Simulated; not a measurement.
# Ta3SiC2: one candidate of a structure search, part 3 of 3

Aim: relax a trial structure of Ta3SiC2 and see where it ends.

DFT PBE, scalar-relativistic, plane waves, PAW. The steps go on from the part before.

**5. Final relaxation**

The end of the coarse run is made exact in the group found at a tolerance of 0.06 Å and reduced to its primitive cell.

File input.yaml:

```yaml
crystal:
  lattice:
    - [2.8373386284, 0.0, 0.0]
    - [0.0, 2.8373386284, 0.0]
    - [0.0, 0.0, 10.4191173774]
  atoms:
    - { symbol: Ta, position: [0.0, 0.0, 0.7554274006] }
    - { symbol: Ta, position: [0.0, 0.0, 0.2445725994] }
    - { symbol: Ta, position: [0.0, 0.0, 0.5] }
    - { symbol: Si, position: [0.0, 0.0, 0.0] }
    - { symbol: C, position: [0.5, 0.5, 0.3517490213] }
    - { symbol: C, position: [0.5, 0.5, 0.6482509787] }
basis:
  ecutwfc: 420
kpoints:
  mp_grid: { grid: [14, 14, 4] }
hamiltonian:
  xc: pbe
scf:
  occupations: { method: gaussian, width: 0.1 }
output:
  forces: true
  stress: true
  eigenvalues: true
  write_density: true
  write_potential: true
  elf: true
  volumetric_format: npy
relax:
  adjacent_minimum: "off"
  f_tol: 0.01
  max_steps: 80
  cell: { stress_tol: 0.05 }
```

Run with:

```
$ dft run input.yaml --threads 1 --pin off --max-ram 2560MiB --backend cpu --events-out ev --progress --plain --runs-dir out
```

Output:

```text
Warning: RAYON_NUM_THREADS=1 ignored (pool sized by the plan → 1); use --threads N
Engine: dft, aarch64-unknown-linux-gnu
Pseudopotentials: kind: paw
Pseudopotential: Ta, paw, valence charge 13, recommended cutoff 420 eV (normal), Ta.paw
Pseudopotential: Si, paw, valence charge 4, recommended cutoff 420 eV (normal), Si.paw
Pseudopotential: C, paw, valence charge 4, recommended cutoff 420 eV (normal), C.paw
Functional definition: PBE
  parameter kappa = 0.804
  parameter beta = 0.06672455060314922
  exchange = pbe_x(kappa = kappa, mu = beta*pi^2/3)
  correlation = pbe_c(beta = beta)
Crystal: 6 atoms, lattice volume = 83.879 Å³
Basis set: ecut = 420 eV, 1639 PW (Γ), exchange–correlation on 40×40×144 points (8 copies of the dense FFT grid, shifted against one another)
Bands: 32, of which v1, the nominal top of the filled ones, is band 26 counted from 1 (25 counted from 0)
Symmetry: 16 space group operations
Space group: P4/mmm (ITA 123), of the structure as read, at distance tolerance 4.4e-5 Å
k-points: 108 of 784
Non-local potential: Ta, projectors of the file, l = 0: 3, l = 1: 2, l = 2: 2, l = 3: 1
Non-local potential: Si, projectors of the file, l = 0: 2, l = 1: 2, l = 2: 2
Non-local potential: C, projectors of the file, l = 0: 2, l = 1: 2, l = 2: 1
PAW form: soft (Blöchl's): semilocal exchange-correlation on the pseudo side does not see the compensation charge
PAW one-centre angular grid: Ta, 590 points (default); XC on 64 Gauss nodes
PAW one-centre angular grid: Si, 110 points (default); XC on 64 Gauss nodes
PAW one-centre angular grid: C, 110 points (default); XC on 64 Gauss nodes
Initial density: superposition of atomic densities (neutral atoms: chi_scale 0, normalization atom), corrected by the library's trained network
Initial wavefunctions: pseudopotential atomic-orbital guess
Functional: x = pbe(κ = 0.804, μ = 0.2195149727645171), c = pbe(β = 0.06672455060314922)
SCF iter   1: F=—  HF=-30932.151637 eV  |F-HF|=—  |Δ(HF+E_count)|=         —  Δρ=2.06e-2  dr2=4.26e0  ethr=1.77e-3  ⟨swp⟩=6.0  Hψ=14983  notcnv=0
preconditioner: auto → Kerker (q_TF=auto, 2.511 Å⁻¹)  [metal: Δε(μ)=0.001 eV  Ē_g=6.770 eV  σ=0.100 eV  W_gap=0.00  n_scr=20 (ndim 8)  ℏωp=21.1 eV  f_vac=0.000  D(μ)=3.11/eV (n_scr^D=28)]
SCF iter   2: F=—  HF=-30931.939295 eV  |F-HF|=—  |Δ(HF+E_count)|=   2.12e-1  Δρ=8.68e-3  dr2=9.57e-1  ethr=1.77e-3  ⟨swp⟩=1.6  Hψ=4444  notcnv=0  defer=58
SCF iter   3: F=—  HF=-30931.873453 eV  |F-HF|=—  |Δ(HF+E_count)|=   6.58e-2  Δρ=3.45e-3  dr2=1.24e-1  ethr=1.77e-3  ⟨swp⟩=1.6  Hψ=3469  notcnv=0  defer=58
SCF iter   4: F=—  HF=-30931.862311 eV  |F-HF|=—  |Δ(HF+E_count)|=   1.11e-2  Δρ=1.25e-3  dr2=2.28e-3  ethr=2.43e-4  ⟨swp⟩=1.6  Hψ=4289  notcnv=0  defer=136
SCF iter   5: F=—  HF=-30931.862171 eV  |F-HF|=—  |Δ(HF+E_count)|=   1.40e-4  Δρ=3.36e-4  dr2=1.67e-4  ethr=4.47e-6  ⟨swp⟩=2.0  Hψ=4557  notcnv=0  defer=138
SCF iter   6: F=—  HF=-30931.862166 eV  |F-HF|=—  |Δ(HF+E_count)|=   4.38e-6  Δρ=1.48e-4  dr2=2.95e-5  ethr=3.28e-7  ⟨swp⟩=2.0  Hψ=4612  notcnv=0  defer=138
SCF iter   7: F=—  HF=-30931.862252 eV  |F-HF|=—  |Δ(HF+E_count)|=   8.56e-5  Δρ=4.93e-5  dr2=3.76e-6  ethr=5.79e-8  ⟨swp⟩=2.0  Hψ=4778  notcnv=0  defer=140
SCF iter   8: F=—  HF=-30931.862252 eV  |F-HF|=—  |Δ(HF+E_count)|=   1.30e-7  Δρ=1.07e-5  dr2=1.08e-7  ethr=7.38e-9  ⟨swp⟩=2.0  Hψ=4755  notcnv=0  defer=140
SCF iter   9: F=-30931.862252 eV  HF=-30931.862252 eV  |F-HF|=6.37e-10  |Δ(HF+E_count)|=   2.09e-8  Δρ=2.12e-6  dr2=4.94e-9  ethr=1.96e-10  ⟨swp⟩=14.9  Hψ=23289  notcnv=0
SCF 1 converged in 9 iterations: F = -30931.862252 eV  dr2 = 4.94e-9
relax step   1: F+E_penalty+E_count = -30931.86225180 eV  Δ(F+E_penalty+E_count) = +0.000e0 eV  max|allowed force component| = 1.076e-1 eV/Å  Δτ_max = 0.0000 Å  P = -0.357 GPa  Ω = 83.879 Å³  (9 SCF iters, dr2 threshold 1.00e-7 eV, accepted)
Crystal: 6 atoms, lattice volume = 83.398 Å³
Basis set: ecut = 420 eV, 1631 PW (Γ), exchange–correlation on 40×40×144 points (8 copies of the dense FFT grid, shifted against one another)
Initial density: handed on by an earlier stage of this run
Initial wavefunctions: those handed on with the density
iter 1 solved again at ethr=1.91e-5 eV; its pass at ethr=3.10e-3 eV (dr2=9.75e-3 eV) is discarded
SCF iter   1: F=—  HF=-30931.865082 eV  |F-HF|=—  |Δ(HF+E_count)|=         —  Δρ=1.56e-3  dr2=9.56e-3  ethr=1.91e-5  ⟨swp⟩=1.2  Hψ=14466  notcnv=0
preconditioner: auto → Kerker (q_TF=auto, 2.514 Å⁻¹)  [metal: Δε(μ)=0.004 eV  Ē_g=6.661 eV  σ=0.100 eV  W_gap=0.02  n_scr=20 (ndim 8)  ℏωp=21.1 eV  f_vac=0.000  D(μ)=3.53/eV (n_scr^D=28)]
SCF iter   2: F=—  HF=-30931.864475 eV  |F-HF|=—  |Δ(HF+E_count)|=   6.06e-4  Δρ=6.92e-4  dr2=1.68e-3  ethr=1.87e-5  ⟨swp⟩=1.0  Hψ=3456  notcnv=0
SCF iter   3: F=—  HF=-30931.864330 eV  |F-HF|=—  |Δ(HF+E_count)|=   1.45e-4  Δρ=1.97e-4  dr2=1.85e-4  ethr=3.29e-6  ⟨swp⟩=1.2  Hψ=3473  notcnv=0
SCF iter   4: F=—  HF=-30931.864390 eV  |F-HF|=—  |Δ(HF+E_count)|=   5.97e-5  Δρ=5.67e-5  dr2=6.14e-6  ethr=3.63e-7  ⟨swp⟩=1.6  Hψ=3589  notcnv=0
SCF iter   5: F=—  HF=-30931.864390 eV  |F-HF|=—  |Δ(HF+E_count)|=   4.93e-7  Δρ=1.87e-5  dr2=6.20e-7  ethr=1.18e-9  ⟨swp⟩=12.3  Hψ=27789  notcnv=0
SCF iter   6: F=-30931.864390 eV  HF=-30931.864390 eV  |F-HF|=6.50e-8  |Δ(HF+E_count)|=   7.28e-8  Δρ=6.92e-6  dr2=8.88e-8  ethr=1.18e-9  ⟨swp⟩=9.0  Hψ=21336  notcnv=0
SCF 2 converged in 6 iterations: F = -30931.864390 eV  dr2 = 8.88e-8
relax step   2: F+E_penalty+E_count = -30931.86438953 eV  Δ(F+E_penalty+E_count) = -2.138e-3 eV  max|allowed force component| = 3.870e-2 eV/Å  Δτ_max = 0.0090 Å  P = +0.445 GPa  Ω = 83.398 Å³  energy of the carried Pulay correction = +4.645e-4 eV  (6 SCF iters, dr2 threshold 6.00e-7 eV, accepted)
Crystal: 6 atoms, lattice volume = 83.597 Å³
iter 1 solved again at ethr=1.25e-6 eV; its pass at ethr=3.10e-3 eV (dr2=6.36e-4 eV) is discarded
SCF iter   1: F=—  HF=-30931.864688 eV  |F-HF|=—  |Δ(HF+E_count)|=         —  Δρ=6.53e-4  dr2=6.59e-4  ethr=1.25e-6  ⟨swp⟩=2.4  Hψ=17087  notcnv=0
preconditioner: auto → Kerker (q_TF=auto, 2.513 Å⁻¹)  [metal: Δε(μ)=0.003 eV  Ē_g=6.651 eV  σ=0.100 eV  W_gap=0.02  n_scr=20 (ndim 8)  ℏωp=21.1 eV  f_vac=0.000  D(μ)=3.60/eV (n_scr^D=28)]
SCF iter   2: F=—  HF=-30931.864602 eV  |F-HF|=—  |Δ(HF+E_count)|=   8.62e-5  Δρ=3.36e-4  dr2=1.07e-4  ethr=1.25e-6  ⟨swp⟩=1.4  Hψ=3567  notcnv=0
SCF iter   3: F=—  HF=-30931.864649 eV  |F-HF|=—  |Δ(HF+E_count)|=   4.69e-5  Δρ=1.09e-4  dr2=1.80e-5  ethr=2.09e-7  ⟨swp⟩=2.4  Hψ=4554  notcnv=0
SCF iter   4: F=—  HF=-30931.864645 eV  |F-HF|=—  |Δ(HF+E_count)|=   3.59e-6  Δρ=3.06e-5  dr2=1.83e-6  ethr=3.54e-8  ⟨swp⟩=2.0  Hψ=4855  notcnv=0
SCF iter   5: F=-30931.864645 eV  HF=-30931.864645 eV  |F-HF|=3.23e-7  |Δ(HF+E_count)|=   1.35e-7  Δρ=9.38e-6  dr2=3.81e-7  ethr=1.18e-9  ⟨swp⟩=10.8  Hψ=25281  notcnv=0
SCF 3 converged in 5 iterations: F = -30931.864645 eV  dr2 = 3.81e-7
relax step   3: F+E_penalty+E_count = -30931.86464481 eV  Δ(F+E_penalty+E_count) = -2.553e-4 eV  max|allowed force component| = 9.526e-3 eV/Å  Δτ_max = 0.0051 Å  P = -0.036 GPa  Ω = 83.597 Å³  energy of the carried Pulay correction = +2.721e-4 eV  (5 SCF iters, dr2 threshold 6.00e-7 eV, accepted)
Crystal: 6 atoms, lattice volume = 83.583 Å³
iter 1 solved again at ethr=5.20e-8 eV; its pass at ethr=3.10e-3 eV (dr2=2.65e-5 eV) is discarded
SCF iter   1: F=—  HF=-30931.864637 eV  |F-HF|=—  |Δ(HF+E_count)|=         —  Δρ=1.41e-4  dr2=2.96e-5  ethr=5.20e-8  ⟨swp⟩=2.0  Hψ=17107  notcnv=0
preconditioner: auto → Kerker (q_TF=auto, 2.513 Å⁻¹)  [metal: Δε(μ)=0.006 eV  Ē_g=6.653 eV  σ=0.100 eV  W_gap=0.03  n_scr=20 (ndim 8)  ℏωp=21.1 eV  f_vac=0.000  D(μ)=3.57/eV (n_scr^D=28)]
SCF iter   2: F=—  HF=-30931.864706 eV  |F-HF|=—  |Δ(HF+E_count)|=   6.95e-5  Δρ=7.62e-5  dr2=9.58e-6  ethr=5.20e-8  ⟨swp⟩=1.0  Hψ=3457  notcnv=0
SCF iter   3: F=—  HF=-30931.864704 eV  |F-HF|=—  |Δ(HF+E_count)|=   2.02e-6  Δρ=1.59e-5  dr2=5.06e-7  ethr=1.88e-8  ⟨swp⟩=2.3  Hψ=4694  notcnv=0
SCF iter   4: F=-30931.864704 eV  HF=-30931.864704 eV  |F-HF|=4.44e-8  |Δ(HF+E_count)|=   9.42e-8  Δρ=5.68e-6  dr2=6.17e-8  ethr=1.63e-10  ⟨swp⟩=9.7  Hψ=22527  notcnv=0
SCF 4 converged in 4 iterations: F = -30931.864704 eV  dr2 = 6.17e-8
relax step   4: F+E_penalty+E_count = -30931.86470399 eV  Δ(F+E_penalty+E_count) = -5.917e-5 eV  max|allowed force component| = 4.854e-4 eV/Å  Δτ_max = 0.0008 Å  P = +0.001 GPa  Ω = 83.583 Å³  energy of the carried Pulay correction = +2.852e-4 eV  (4 SCF iters, dr2 threshold 8.32e-8 eV, accepted)
Initial wavefunctions: pseudopotential atomic-orbital guess (no wavefunctions were taken with the density)
iter 1 solved again at ethr=2.40e-7 eV; its pass at ethr=3.10e-3 eV (dr2=1.23e-4 eV) is discarded
SCF iter   1: F=—  HF=-30931.864343 eV  |F-HF|=—  |Δ(HF+E_count)|=         —  Δρ=1.28e-5  dr2=7.38e-8  ethr=2.40e-7  ⟨swp⟩=3.4  Hψ=23582  notcnv=0
eigensolver tolerance schedule: the retry pair's looser diagonalisation over-reported the residual by 1660.23 of it (diagonalisation noise at 0.15 of the residual, at the tolerance the schedule requests for it); recorded, not acted on — ethr = c·dr2/N_el stays at c = 1.0e-1
preconditioner: auto → Kerker (q_TF=auto, 2.513 Å⁻¹)  [metal: Δε(μ)=0.001 eV  Ē_g=6.653 eV  σ=0.100 eV  W_gap=0.00  n_scr=20 (ndim 8)  ℏωp=21.1 eV  f_vac=0.000  D(μ)=3.57/eV (n_scr^D=28)]
SCF iter   2: F=—  HF=-30931.864418 eV  |F-HF|=—  |Δ(HF+E_count)|=   7.49e-5  Δρ=6.95e-6  dr2=3.31e-8  ethr=1.45e-10  ⟨swp⟩=3.0  Hψ=7248  notcnv=0
SCF iter   3: F=—  HF=-30931.864418 eV  |F-HF|=—  |Δ(HF+E_count)|=   5.46e-9  Δρ=1.88e-6  dr2=8.31e-9  ethr=6.48e-11  ⟨swp⟩=1.9  Hψ=4393  notcnv=0
SCF iter   4: F=—  HF=-30931.864418 eV  |F-HF|=—  |Δ(HF+E_count)|=  8.19e-10  Δρ=8.02e-7  dr2=4.36e-10  ethr=1.63e-11  ⟨swp⟩=2.0  Hψ=4399  notcnv=0
SCF iter   5: F=—  HF=-30931.864418 eV  |F-HF|=—  |Δ(HF+E_count)|=  6.91e-11  Δρ=1.55e-7  dr2=7.13e-11  ethr=1.00e-12  ⟨swp⟩=2.2  Hψ=4327  notcnv=0
SCF iter   6: F=-30931.864418 eV  HF=-30931.864418 eV  |F-HF|=3.64e-12  |Δ(HF+E_count)|=  7.28e-12  Δρ=5.08e-8  dr2=3.83e-12  ethr=1.00e-12  ⟨swp⟩=6.8  Hψ=15214  notcnv=0
SCF 5 converged in 6 iterations: F = -30931.864418 eV  dr2 = 3.83e-12
relax step   5: F+E_penalty+E_count = -30931.86441833 eV  Δ(F+E_penalty+E_count) = +2.857e-4 eV  max|allowed force component| = 6.044e-4 eV/Å  Δτ_max = 0.0000 Å  P = -0.004 GPa  Ω = 83.583 Å³  stress off target by 1.06e-2 GPa  SCF on the basis re-selected at this cell (its energy is not comparable with the rows above)  (6 SCF iters)
basis re-selected at this cell: Δ(F+E_penalty+E_count) = +2.857e-4 eV, ΔP = -0.005 GPa vs the last step (what re-selecting the basis moved, of the pressure what is left beyond the Pulay correction that the steps carried, after the strain that the cell walked since its last selection, with what the two solves' SCF thresholds leave and, on support functions, any second-order correction that the steps lacked; it is no measure of the basis error at this ecutwfc). This SCF's stress stands 1.06e-2 GPa from its target on what of the cell is left free (relax.cell.stress_tol is 5.00e-2 GPa) and its largest allowed force component is 6.04e-4 eV/Å (relax.f_tol is 1.00e-2 eV/Å): within both
SCF converged after 6 iterations
Free energy (F): -30931.864418 eV
Harris-Foulkes:  -30931.864418 eV  (|F-HF|=3.64e-12)
Internal energy: -30931.846554 eV  (E = F + TS)
E sigma→0 (E₀):  -30931.855486 eV
Entropy (-TS):   -0.017864 eV (-2.977 meV/atom)
Fermi energy:    15.773157 eV
--- Per-component energies (eV) ---
  E_band       = -341.113322
  E_kinetic    = 1316.842758
  E_local      = -3871.779802  (includes V_loc(G=0)·N_el)
  E_nonlocal   = 124.753710
  E_hartree    = 1611.651815
  E_xc         = -807.490967
  E_vxc        = -779.222799  (∫ρ·V_xc dr)
  E_paw        = -25901.042817  (= ΣΔE_a)
  E_vpaw       = -355.011376  (= ΣTr[D̂ρ^β])
  E_aug_tail   = 0.000562  (compensation charges beyond the density's cutoff)
  E_ewald      = -3404.781814
  E_smearing   = -0.017864  (= −TS)
  E_closure    = 0.000000  (closes the sum)
  Σ components = -30931.864418   (vs F -30931.864418, Δ=0.00e0)
--- Forces (eV/Å), atoms counted from 1 ---
  atom   1  Ta     0.00000000     0.00000000    -0.00007038
  atom   2  Ta     0.00000000     0.00000000     0.00007038
  atom   3  Ta     0.00000000     0.00000000     0.00000000
  atom   4  Si     0.00000000    -0.00000000     0.00000000
  atom   5  C      0.00000000     0.00000000     0.00060441
  atom   6  C      0.00000000     0.00000000    -0.00060441
  max |Σ_I F_I| component: 1.54e-33 eV/Å
--- Stress (GPa, compression-positive) ---
       -0.010625       0.000000       0.000000
        0.000000      -0.010625       0.000000
        0.000000       0.000000       0.008251
  P = ⅓ Tr σ = -0.0043 GPa (-0.043 kbar)
--- Band table (eV; the first three rows and the last of 108) ---
  k-point 0: bands = ["-52.2381", "-51.8481", "-51.8431", "-19.3167", "-18.6115", "-18.3658", "-18.3658", "-18.1607", "-17.9847", "-17.9847", "-17.9751", "-17.9751", "2.6274", "3.8462", "5.6762", "8.6728", "10.8318", "11.8836", "12.6000", "12.9298", "13.2381", "13.7269", "13.9728", "13.9728", "15.0307", "15.0307", "18.0669", "19.2277", "20.1584", "20.1584", "20.1858", "20.1858"]
  k-point 1: bands = ["-52.2381", "-51.8482", "-51.8431", "-19.3170", "-18.6104", "-18.3658", "-18.3658", "-18.1615", "-17.9847", "-17.9847", "-17.9751", "-17.9751", "2.6468", "3.7929", "5.7520", "8.5525", "10.9948", "11.7376", "12.6019", "13.0463", "13.2316", "13.7320", "13.9695", "13.9695", "15.0380", "15.0380", "17.9560", "19.3453", "19.8468", "19.8468", "20.3821", "20.6042"]
  k-point 2: bands = ["-52.2381", "-51.8482", "-51.8431", "-19.3174", "-18.6093", "-18.3658", "-18.3658", "-18.1623", "-17.9847", "-17.9847", "-17.9751", "-17.9751", "2.6674", "3.7405", "5.8286", "8.4371", "11.2280", "11.5239", "12.6038", "13.1555", "13.2251", "13.7369", "13.9662", "13.9662", "15.0454", "15.0454", "17.8390", "19.5403", "19.7262", "19.7262", "20.3035", "20.3823"]
  k-point 107: bands = ["-52.1238", "-51.7321", "-51.7275", "-19.1412", "-19.1412", "-19.0483", "-18.7687", "-18.7687", "-18.7499", "-18.7499", "-18.3844", "-17.9898", "5.2393", "6.0140", "9.5493", "9.5493", "9.8689", "10.8697", "10.8697", "11.8109", "13.2145", "13.3620", "13.6644", "13.6644", "17.2427", "17.2427", "17.5851", "18.1444", "18.1444", "18.2372", "18.6911", "18.8658"]
--- Relaxed structure (4 steps of the walk, 4 accepted, 1 SCFs on fresh bases) ---
  F+E_penalty+E_count = -30931.86441833 eV   max|allowed force component| = 6.044e-4 eV/Å   (the final SCF, on the basis selected at the relaxed cell)
  cell:  # Å, volume = 83.5832 Å³
    - [2.8338065272202106, -3.120857274810897e-35, 0.0]
    - [-1.5604286374054486e-35, 2.8338065272202106, 0.0]
    - [0.0, 0.0, 10.408266098060666]
  atoms:
    - { symbol: Ta, position: [-7.247395254326898e-36, 3.115496130671014e-35, 0.7557842015960027] }
    - { symbol: Ta, position: [1.5502355214743142e-34, -1.9753571211488551e-35, 0.2442157984039974] }
    - { symbol: Ta, position: [-4.118641693312603e-35, 9.943072757460679e-36, 0.5] }
    - { symbol: Si, position: [4.260054283640932e-35, -2.4261097528204064e-35, 0.0] }
    - { symbol: C, position: [0.5, 0.5, 0.35301938754172646] }
    - { symbol: C, position: [0.5, 0.5, 0.6469806124582737] }
```

Wall time 73 s (1 thread of Arm Neoverse V2, shared host); peak memory 0.5 GiB.

Relaxation path:

```
step  energy from step 1 (eV/cell)  largest force component (eV/Å)  pressure (GPa)  volume (Å³)
   1                        0.0000                          0.1076           -0.36        83.88
   2                       -0.0021                          0.0387            0.45        83.40
   3                       -0.0024                          0.0095           -0.04        83.60
   4                       -0.0025                          0.0005            0.00        83.58
   5                       -0.0022                          0.0006            0.00        83.58
```

Step 1 is the start. Step 5 repeats the geometry before it on a plane-wave basis chosen anew for that cell, so its energy need not be comparable with the rows above.

|  | before | after | change |
| --- | --- | --- | --- |
| a (Å) | 2.837 | 2.834 | -0.1 % |
| b (Å) | 2.837 | 2.834 | -0.1 % |
| c (Å) | 10.419 | 10.408 | -0.1 % |
| volume (Å³/atom) | 13.98 | 13.93 | -0.4 % |
| shortest distance (Å) | 2.296 | 2.302 | +0.2 % |
| space group (0.01 Å) | P4/mmm | P4/mmm | same |

The run keeps the 16 symmetry operations of the start, so it could not have lowered the symmetry.

Density in a lattice plane of the grid's cell (edges 2.83 and 10.41 Å, at 0.000 of the third edge), which holds Ta and Si.

Ten even steps from ' ' (0.04 e/Å³) to '@' (4.23 e/Å³):
```
            
..          
....      ..
@@**..  ..**
##@@::  ::@@
%%==      ==
..          
..          
@@++      ++
##@@::  ::@@
@@++      ++
..          
..          
%%==      ==
##@@::  ::@@
@@**..  ..**
....      ..
..          
            
            
```
Columns run along the first of these edges and rows up along the second, over one cell in 6 and 20 even steps from the bottom left corner. Atoms in the plane (fractional): Ta at (1.00, 0.76), Ta at (0.00, 0.24), Ta at (1.00, 0.50), Si at (0.00, 0.00).

ELF in the same plane.

Ten even steps from ' ' (0.02) to '@' (0.80):
```
##%%%%**%%%%
@@@@##++##@@
==::::==::::
##%%--==--%%
  %%++==++%%
@@##..::..##
==::::::::::
++::..::..::
@@##::--::##
  %%**==**%%
@@##::--::##
++::..::..::
==::::::::::
@@##..::..##
  %%++==++%%
##%%--==--%%
==::::==::::
@@@@##++##@@
##%%%%**%%%%
%%==%%##%%==
```
Columns run along the first of these edges and rows up along the second, over one cell in 6 and 20 even steps from the bottom left corner. Atoms in the plane (fractional): Ta at (1.00, 0.76), Ta at (0.00, 0.24), Ta at (1.00, 0.50), Si at (0.00, 0.00).

Both are smooth fields of the valence electrons: close to the nuclei they are not physical.

Outside the cores ELF peaks at 0.85 in the shell around Si, 0.8 Å from Si; 0.80 in the shell around C, 0.7 Å from C.

**6. Results**

What follows sums up all 3 parts. Changes of volume or cell count from the first structure of part 1.

| quantity | value |
| --- | --- |
| symmetry at the end (tolerance 0.05 Å) | space group P4/mmm (No. 123) |
| conventional cell | a = 2.834 Å, b = 2.834 Å, c = 10.408 Å, α = 90.00°, β = 90.00°, γ = 90.00° |
| volume | 13.93 Å³/atom |
| energy over the elements | +0.43 eV/atom |
| gap on the mesh | none (metal) |

The space group P4/mmm (No. 123) is kept, and the volume per atom shrinks by 25.0 % from the first guess. The formation energy is positive, so the separate elements lie lower. No finished test with a distortion of lower symmetry is shown, so the end may be a saddle point. The runs treat Ta without spin-orbit coupling. Where forces pass 15 eV/Å atoms stand far too close, the PAW spheres overlap strongly and those numbers are rough.
